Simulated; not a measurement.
# CrO2: the cost of one run

Method: reference: DFT r2SCAN, plane waves, PAW, scalar-relativistic, collinear spin.

## 1. Starting point

The structure is tetragonal, space group P4_2/mnm (No. 136). Conventional cell: a = 4.573 Å, b = 4.573 Å, c = 3.006 Å, α = 90.00°, β = 90.00°, γ = 90.00°. Cr (site symmetry mmm) is surrounded by 6 O at 1.97 Å. O (site symmetry m2m) is surrounded by 3 Cr at 1.97 Å.

As a file:

```
Cr O
1.0
     4.57303    0.00000    0.00000
     0.00000    4.57303    0.00000
     0.00000    0.00000    3.00609
Cr O
2 4
Direct
  0.00000 0.00000 0.00000
  0.50000 0.50000 0.50000
  0.30400 0.30400 0.00000
  0.69600 0.69600 0.00000
  0.80400 0.19600 0.50000
  0.19600 0.80400 0.50000
```

## 2. The reference run

Input file input.yaml:

```yaml
crystal:
  lattice:
    - [4.57303315, 0.0, 0.0]
    - [0.0, 4.57303315, 0.0]
    - [0.0, 0.0, 3.00609101]
  atoms:
    - { symbol: Cr, position: [0.0, 0.0, 0.0], spin: -2.0 }
    - { symbol: Cr, position: [0.5, 0.5, 0.5], spin: -2.0 }
    - { symbol: O, position: [0.304, 0.304, 0.0] }
    - { symbol: O, position: [0.696, 0.696, 0.0] }
    - { symbol: O, position: [0.804, 0.196, 0.5] }
    - { symbol: O, position: [0.196, 0.804, 0.5] }
kpoints:
  mp_grid: { grid: [4, 4, 6], shift: [0, 0, 0] }
magnetization:
  spin_polarized: true
scf:
  occupations: { method: fermi_dirac, width: 0.0105 }
hamiltonian:
  pseudopotentials: { kind: paw }
  xc: r2scan
basis:
  ecutwfc: 500
output:
  forces: true
  stress: true
  eigenvalues: true
  write_density: true
  write_potential: true
  elf: true
  volumetric_format: npy
```

The run is started by

```sh
$ dft run input.yaml --threads 1 --pin off --max-ram 2560MiB --backend cpu --events-out ev --progress --plain --runs-dir out
```

Q: Estimate wall time and peak memory on 1 thread of Arm Neoverse V1, shared host.

About 36 s, with a peak of 0.54 GiB.
